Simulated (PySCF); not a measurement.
# RbAl: bond curves at several levels of theory, part 2 of 2

PySCF 2.14.0; Rb jorge-DZP-DKH, Al jorge-DZP-DKH; spin-free X2C with a Gaussian nucleus. Earlier steps stand in the parts before.

### 7 r²SCAN (meta-GGA)

The SCF at the reference distance, 3.538 Å, printed:

```text
[... 17 set-up lines left out, the same as in an earlier log ...]
XC functionals = R2SCAN
    J. W. Furness, A. D. Kaplan, J. Ning, J. P. Perdew, and J. Sun.,  J. Phys. Chem. Lett. 11, 8208-8215 (2020)
    J. W. Furness, A. D. Kaplan, J. Ning, J. P. Perdew, and J. Sun.,  J. Phys. Chem. Lett. 11, 9248-9248 (2020)
    J. W. Furness, A. D. Kaplan, J. Ning, J. P. Perdew, and J. Sun.,  J. Phys. Chem. Lett. 11, 8208-8215 (2020)
    J. W. Furness, A. D. Kaplan, J. Ning, J. P. Perdew, and J. Sun.,  J. Phys. Chem. Lett. 11, 9248-9248 (2020)
[... 2 set-up lines left out, the same as in an earlier log ...]
init E= -3223.49019059557
cycle= 1 E= -3223.49114530663  delta_E= -0.000955  |g|= 0.00959  |ddm|= 0.142
cycle= 2 E= -3223.49116066676  delta_E= -1.54e-05  |g|= 0.00449  |ddm|= 0.0231
cycle= 3 E= -3223.49116394039  delta_E= -3.27e-06  |g|= 0.00232  |ddm|= 0.0263
cycle= 4 E= -3223.49117277578  delta_E= -8.84e-06  |g|= 0.000711  |ddm|= 0.0147
cycle= 5 E= -3223.49117390079  delta_E= -1.13e-06  |g|= 0.00012  |ddm|= 0.00532
cycle= 6 E= -3223.49117392435  delta_E= -2.36e-08  |g|= 3.04e-05  |ddm|= 0.000558
cycle= 7 E= -3223.49117392588  delta_E= -1.53e-09  |g|= 8.88e-06  |ddm|= 0.000141
cycle= 8 E= -3223.49117392601  delta_E= -1.35e-10  |g|= 1.53e-06  |ddm|= 4.72e-05
Extra cycle  E= -3223.49117392601  delta_E=    0  |g|= 1.64e-06  |ddm|= 1.47e-05
converged SCF energy = -3223.49117392601  <S^2> = 2.0081854  2S+1 = 3.005452
```

Re = 3.547 Å, ωe = 119.2 cm⁻¹, ωexe = 0.715 cm⁻¹, αe = 0.000525 cm⁻¹, Be = 0.06544 cm⁻¹, De = 0.71 eV, μ = -7.58 D.

### 8 BP86 (GGA)

Log of the SCF at 3.538 Å:

```text
[... 17 set-up lines left out, the same as in an earlier log ...]
XC functionals = B88,P86
    A. D. Becke.,  Phys. Rev. A 38, 3098 (1988)
    J. P. Perdew.,  Phys. Rev. B 33, 8822 (1986)
[... 2 set-up lines left out, the same as in an earlier log ...]
init E= -3223.92705408355
cycle= 1 E= -3223.92806527156  delta_E= -0.00101  |g|= 0.0202  |ddm|= 0.27
cycle= 2 E= -3223.92573238281  delta_E= 0.00233  |g|= 0.0393  |ddm|= 0.331
cycle= 3 E= -3223.92866823836  delta_E= -0.00294  |g|= 0.00242  |ddm|= 0.249
cycle= 4 E= -3223.92868090966  delta_E= -1.27e-05  |g|= 0.00047  |ddm|= 0.0179
cycle= 5 E= -3223.92868147169  delta_E= -5.62e-07  |g|= 0.000233  |ddm|= 0.00504
cycle= 6 E= -3223.92868161123  delta_E= -1.4e-07  |g|= 7.64e-05  |ddm|= 0.00132
cycle= 7 E= -3223.92868161913  delta_E= -7.9e-09  |g|= 3.75e-05  |ddm|= 0.000581
cycle= 8 E= -3223.92868162231  delta_E= -3.18e-09  |g|= 3.98e-06  |ddm|= 0.000223
cycle= 9 E= -3223.92868162234  delta_E= -3.23e-11  |g|= 7.3e-07  |ddm|= 2.22e-05
Extra cycle  E= -3223.92868162234  delta_E= 4.09e-12  |g|= 8.41e-07  |ddm|= 8.09e-06
converged SCF energy = -3223.92868162234  <S^2> = 2.0025917  2S+1 = 3.0017273
```

Re = 3.557 Å, ωe = 109.4 cm⁻¹, ωexe = 0.732 cm⁻¹, αe = 0.000575 cm⁻¹, Be = 0.06506 cm⁻¹, De = 0.57 eV, μ = -6.18 D.

### 9 BLYP

The SCF at the reference distance, 3.538 Å, printed:

```text
[... 17 set-up lines left out, the same as in an earlier log ...]
XC functionals = BLYP
[... 1 set-up line left out, the same as in an earlier log ...]
    C. Lee, W. Yang, and R. G. Parr.,  Phys. Rev. B 37, 785 (1988)
    B. Miehlich, A. Savin, H. Stoll, and H. Preuss.,  Chem. Phys. Lett. 157, 200 (1989)
[... 2 set-up lines left out, the same as in an earlier log ...]
init E= -3223.63268118867
cycle= 1 E= -3223.63361416908  delta_E= -0.000933  |g|= 0.0347  |ddm|= 0.45
cycle= 2 E= -3223.62340376933  delta_E= 0.0102  |g|= 0.0781  |ddm|= 0.658
cycle= 3 E= -3223.63594856403  delta_E= -0.0125  |g|= 0.00273  |ddm|= 0.471
cycle= 4 E= -3223.63595525442  delta_E= -6.69e-06  |g|= 0.00168  |ddm|= 0.0152
cycle= 5 E= -3223.63595791583  delta_E= -2.66e-06  |g|= 0.000424  |ddm|= 0.00716
cycle= 6 E= -3223.63595833557  delta_E= -4.2e-07  |g|= 0.000107  |ddm|= 0.0033
cycle= 7 E= -3223.63595835755  delta_E= -2.2e-08  |g|= 1.36e-05  |ddm|= 0.000509
cycle= 8 E= -3223.63595835799  delta_E= -4.35e-10  |g|= 3.63e-06  |ddm|= 6.76e-05
Extra cycle  E= -3223.6359583579  delta_E= 8.64e-11  |g|= 7.17e-06  |ddm|= 6.88e-05
converged SCF energy = -3223.6359583579  <S^2> = 2.0019948  2S+1 = 3.0013296
```

Re = 3.634 Å, ωe = 98.8 cm⁻¹, ωexe = 0.761 cm⁻¹, αe = 0.000611 cm⁻¹, Be = 0.06235 cm⁻¹, De = 0.439 eV, μ = -5.32 D.

### 10 r²SCANh (hybrid meta-GGA)

Log of the SCF at 3.538 Å:

```text
[... 13 set-up lines left out, the same as in an earlier log ...]
max_memory 909 MB (current use 461 MB)
[... 3 set-up lines left out, the same as in an earlier log ...]
XC functionals = HYB_MGGA_XC_R2SCANH
    M. Bursch, H. Neugebauer, S. Ehlert, and S. Grimme.,  J. Chem. Phys. 156, 134105 (2022)
[... 2 set-up lines left out, the same as in an earlier log ...]
init E= -3223.4824701067
cycle= 1 E= -3223.48325086873  delta_E= -0.000781  |g|= 0.0102  |ddm|= 0.123
cycle= 2 E= -3223.48327397345  delta_E= -2.31e-05  |g|= 0.00467  |ddm|= 0.0225
cycle= 3 E= -3223.48328251399  delta_E= -8.54e-06  |g|= 0.00148  |ddm|= 0.0194
cycle= 4 E= -3223.48328544249  delta_E= -2.93e-06  |g|= 0.000486  |ddm|= 0.00722
cycle= 5 E= -3223.4832860251  delta_E= -5.83e-07  |g|= 0.000141  |ddm|= 0.00429
cycle= 6 E= -3223.48328606965  delta_E= -4.45e-08  |g|= 3.02e-05  |ddm|= 0.000792
cycle= 7 E= -3223.4832860723  delta_E= -2.65e-09  |g|= 1.18e-05  |ddm|= 0.000143
cycle= 8 E= -3223.48328607275  delta_E= -4.55e-10  |g|= 3.52e-06  |ddm|= 8.73e-05
Extra cycle  E= -3223.48328607279  delta_E= -3.37e-11  |g|= 2.74e-06  |ddm|= 2.35e-05
converged SCF energy = -3223.48328607279  <S^2> = 2.0087244  2S+1 = 3.0058106
```

Re = 3.541 Å, ωe = 119.9 cm⁻¹, ωexe = 0.737 cm⁻¹, αe = 0.000531 cm⁻¹, Be = 0.06565 cm⁻¹, De = 0.68 eV, μ = -7.78 D. 12 s of CPU time for 12 points, integrals apart.

### 11 UHF (mean field)

Output of the SCF at 3.538 Å:

```text
******** <class 'pyscf.scf.uhf_symm.SymAdaptedUHF'> ********
method = SymAdaptedUHF
[... 13 set-up lines left out, the same as in an earlier log ...]
Overwritten attributes  get_jk get_occ get_k get_hcore get_j  of <class 'pyscf.scf.uhf_symm.SymAdaptedUHF'>
<class 'pyscf.scf.uhf_symm.SymAdaptedUHF'> does not have attributes  refdm
[... 1 set-up line left out, the same as in an earlier log ...]
init E= -3221.14246567859
cycle= 1 E= -3221.15058816102  delta_E= -0.00812  |g|= 0.0237  |ddm|= 0.234
cycle= 2 E= -3221.15095742846  delta_E= -0.000369  |g|= 0.00604  |ddm|= 0.0815
cycle= 3 E= -3221.15107756561  delta_E= -0.00012  |g|= 0.00377  |ddm|= 0.0374
cycle= 4 E= -3221.15115550593  delta_E= -7.79e-05  |g|= 0.00247  |ddm|= 0.0284
cycle= 5 E= -3221.15120974855  delta_E= -5.42e-05  |g|= 0.00135  |ddm|= 0.0262
cycle= 6 E= -3221.15123060692  delta_E= -2.09e-05  |g|= 0.000422  |ddm|= 0.0194
cycle= 7 E= -3221.15123256223  delta_E= -1.96e-06  |g|= 0.000257  |ddm|= 0.00587
cycle= 8 E= -3221.15123343329  delta_E= -8.71e-07  |g|= 0.000169  |ddm|= 0.0041
cycle= 9 E= -3221.15123405746  delta_E= -6.24e-07  |g|= 6.52e-05  |ddm|= 0.00489
cycle= 10 E= -3221.15123415172  delta_E= -9.43e-08  |g|= 1.96e-05  |ddm|= 0.00201
cycle= 11 E= -3221.15123415731  delta_E= -5.59e-09  |g|= 5.81e-06  |ddm|= 0.000423
cycle= 12 E= -3221.15123415759  delta_E= -2.76e-10  |g|= 2e-06  |ddm|= 0.000105
Extra cycle  E= -3221.15123415761  delta_E= -2.18e-11  |g|= 1.19e-06  |ddm|= 1.53e-05
converged SCF energy = -3221.15123415761  <S^2> = 2.0213767  2S+1 = 3.0142174
```

Re = 3.717 Å, ωe = 93.0 cm⁻¹, ωexe = 2.20 cm⁻¹, αe = 0.00102 cm⁻¹, Be = 0.05958 cm⁻¹, De = 0.128 eV, μ = -8.58 D. 3.6 s of CPU time for 12 points, integrals apart.

### 12 MP2 and coupled cluster

Reference: UHF; core orbitals frozen: 14; virtual orbitals above 20 hartree dropped in coupled cluster: 7. MP2 keeps all virtuals, so it differs from the MP2 energy in the coupled-cluster log.

Output of the coupled-cluster run at 3.538 Å:

```text
******** <class 'pyscf.cc.uccsd.UCCSD'> ********
CC2 = 0
CCSD nocc = (np.int64(12), np.int64(10)), nmo = (39, 39)
frozen orbitals [[0, 1, 2, 3, 4, 5, 6, 7, 8, 9, 10, 16, 17, 18, 53, 54, 55, 56, 57, 58, 59], [0, 1, 2, 3, 4, 5, 6, 7, 8, 9, 10, 16, 17, 18, 53, 54, 55, 56, 57, 58, 59]]
max_cycle = 80
direct = 0
conv_tol = 1e-07
conv_tol_normt = 1e-05
diis_space = 8
diis_start_cycle = 0
diis_start_energy_diff = 1e+09
max_memory 909 MB (current use 509 MB)
Init t2, MP2 energy = -0.114359303179454
Init E_corr(UCCSD) = -0.114359303184276
cycle = 1  E_corr(UCCSD) = -0.130573935297357  dE = -0.0162146321  norm(t1,t2) = 0.0662775
cycle = 2  E_corr(UCCSD) = -0.134562813528435  dE = -0.00398887823  norm(t1,t2) = 0.0291082
cycle = 3  E_corr(UCCSD) = -0.13720543398948  dE = -0.00264262046  norm(t1,t2) = 0.0162123
cycle = 4  E_corr(UCCSD) = -0.137192724597861  dE = 1.27093916e-05  norm(t1,t2) = 0.00644675
cycle = 5  E_corr(UCCSD) = -0.137241920739639  dE = -4.91961418e-05  norm(t1,t2) = 0.00297661
cycle = 6  E_corr(UCCSD) = -0.137272717075396  dE = -3.07963358e-05  norm(t1,t2) = 0.00155713
cycle = 7  E_corr(UCCSD) = -0.137253701090896  dE = 1.90159845e-05  norm(t1,t2) = 0.000749549
cycle = 8  E_corr(UCCSD) = -0.137264827500254  dE = -1.11264094e-05  norm(t1,t2) = 0.000352238
cycle = 9  E_corr(UCCSD) = -0.137264248821972  dE = 5.78678282e-07  norm(t1,t2) = 0.000154335
cycle = 10  E_corr(UCCSD) = -0.137262600275096  dE = 1.64854688e-06  norm(t1,t2) = 5.56452e-05
cycle = 11  E_corr(UCCSD) = -0.137262027736822  dE = 5.72538274e-07  norm(t1,t2) = 2.36195e-05
cycle = 12  E_corr(UCCSD) = -0.137262588305191  dE = -5.60568369e-07  norm(t1,t2) = 9.25966e-06
cycle = 13  E_corr(UCCSD) = -0.137262715925839  dE = -1.27620649e-07  norm(t1,t2) = 3.17e-06
cycle = 14  E_corr(UCCSD) = -0.137262664757606  dE = 5.11682334e-08  norm(t1,t2) = 1.27784e-06
UCCSD converged
E(UCCSD) = -3221.288496822366  E_corr = -0.137262664757606
UCCSD(T) correction = -0.00220241202548933
```

Correlation energy (eV) along the bond:

```
R (Å)     MP2  SCS-MP2    CCSD  CCSD(T)     T1
3.043  -3.386   -3.258     n/a      n/a    n/a
3.184  -3.349   -3.227  -3.784   -3.846  0.013
3.326  -3.321   -3.204  -3.760   -3.821  0.013
3.432  -3.306   -3.190  -3.746   -3.807  0.013
3.538  -3.293   -3.180  -3.735   -3.795  0.012
3.644  -3.282   -3.172  -3.726   -3.785  0.012
3.786  -3.269   -3.162  -3.715   -3.774  0.011
3.963  -3.253   -3.152  -3.702   -3.759  0.012
4.175  -3.231   -3.139  -3.683   -3.737  0.014
4.458  -3.202   -3.123     n/a      n/a    n/a
```

UHF-MP2: Re = 3.600 Å, ωe = 109.8 cm⁻¹, ωexe = 0.906 cm⁻¹, αe = 0.000595 cm⁻¹, Be = 0.06354 cm⁻¹, De = 0.311 eV.

UHF-SCS-MP2: Re = 3.625 Å, ωe = 104.2 cm⁻¹, ωexe = 1.31 cm⁻¹, αe = 0.000743 cm⁻¹, Be = 0.06267 cm⁻¹, De = 0.242 eV.

UHF-CCSD: Re = 3.616 Å, ωe = 107.4 cm⁻¹, ωexe = 1.01 cm⁻¹, αe = 0.000643 cm⁻¹, Be = 0.06298 cm⁻¹, De = 0.318 eV.

UHF-CCSD(T): Re = 3.610 Å, ωe = 108.8 cm⁻¹, ωexe = 0.924 cm⁻¹, αe = 0.000607 cm⁻¹, Be = 0.06318 cm⁻¹, De = 0.342 eV.

### 13 All curves

Energy (eV) from each level's lowest point:

```
R (Å)    UHF  UHF-MP2  UHF-SCS-MP2  UHF-CCSD  UHF-CCSD(T)    PBE   BLYP   BP86  r²SCAN  r²SCANh   PBE0
3.043  0.358    0.254        0.271       n/a          n/a  0.196  0.239  0.203   0.226    0.223  0.199
3.184  0.188    0.121        0.132     0.129        0.127  0.086  0.118  0.092   0.101    0.099  0.085
3.326  0.084    0.045        0.052     0.050        0.048  0.027  0.048  0.030   0.033    0.031  0.025
3.432  0.038    0.014        0.019     0.018        0.017  0.006  0.018  0.008   0.008    0.007  0.005
3.538  0.012    0.001        0.003     0.003        0.002  0.000  0.004  0.000   0.000    0.000  0.000
3.644  0.001    0.000        0.000     0.000        0.000  0.005  0.000  0.003   0.005    0.005  0.007
3.786  0.000    0.012        0.009     0.010        0.011  0.024  0.007  0.019   0.024    0.026  0.028
3.963  0.012    0.041        0.031     0.036        0.038  0.060  0.029  0.051   0.063    0.065  0.067
4.175  0.033    0.083        0.064     0.075        0.080  0.112  0.065  0.099   0.121    0.123  0.123
4.458  0.058    0.138        0.106       n/a          n/a  0.187  0.120  0.168   0.204    0.206  0.201
```

The whole job (state search and all levels along the bond) took 2.7 min on 1 thread of Oxide Virtual Turin-like (shared host), peak memory 0.82 GiB.

### 14 Constants by level of theory

This closing draws on all 2 parts.

Lowest PBE0 solution found, without spin–orbit coupling: ³Π (triplet), unpaired electrons σ ↑, π ↑. State 2 has its PBE0 minimum 0.14 eV higher. State 3 has its PBE0 minimum 0.15 eV higher, as a spin-mixed determinant (⟨S²⟩ = 1.01), so this is no gap between pure states. The other levels ran on the lowest alone.

```
      level  Re (Å)  ωe (cm⁻¹)  De (eV)  μ (D)
        UHF   3.717       93.0    0.128  -8.58
    UHF-MP2   3.600      109.8    0.311    n/a
UHF-SCS-MP2   3.625      104.2    0.242    n/a
   UHF-CCSD   3.616      107.4    0.318    n/a
UHF-CCSD(T)   3.610      108.8    0.342    n/a
        PBE   3.536      113.5     0.63  -6.43
       BLYP   3.634       98.8    0.439  -5.32
       BP86   3.557      109.4     0.57  -6.18
     r²SCAN   3.547      119.2     0.71  -7.58
    r²SCANh   3.541      119.9     0.68  -7.78
       PBE0   3.523      118.3     0.58  -7.41
```

De is counted to Rb + Al in their ground configurations. A positive dipole means Rb(−)Al(+).

Time per point (s) on 1 thread of Oxide Virtual Turin-like, shared host (CPU time, shared integrals of 0.3 s apart; correlated levels include their reference; CCSD comes with the CCSD(T) run); the times are rough: UHF 0.3, UHF-MP2 0.47, UHF-SCS-MP2 0.47, UHF-CCSD(T) 5.2, PBE 0.71, BLYP 0.47, BP86 0.47, r²SCAN 0.82, r²SCANh 1, PBE0 1.3.

Bond lengths run from 3.523 Å (PBE0) to 3.717 Å (UHF). CCSD(T) can't serve as the judge here: for a weak bond in this basis it is far from its limit. Among the levels with a De in the table, it runs from 0.128 eV (UHF) to 0.71 eV (r²SCAN).

Correlated steps freeze 14 core orbitals. At some levels the lowest empty orbital lies below the highest filled one (the two can be of opposite spin). Spin–orbit coupling is left out.
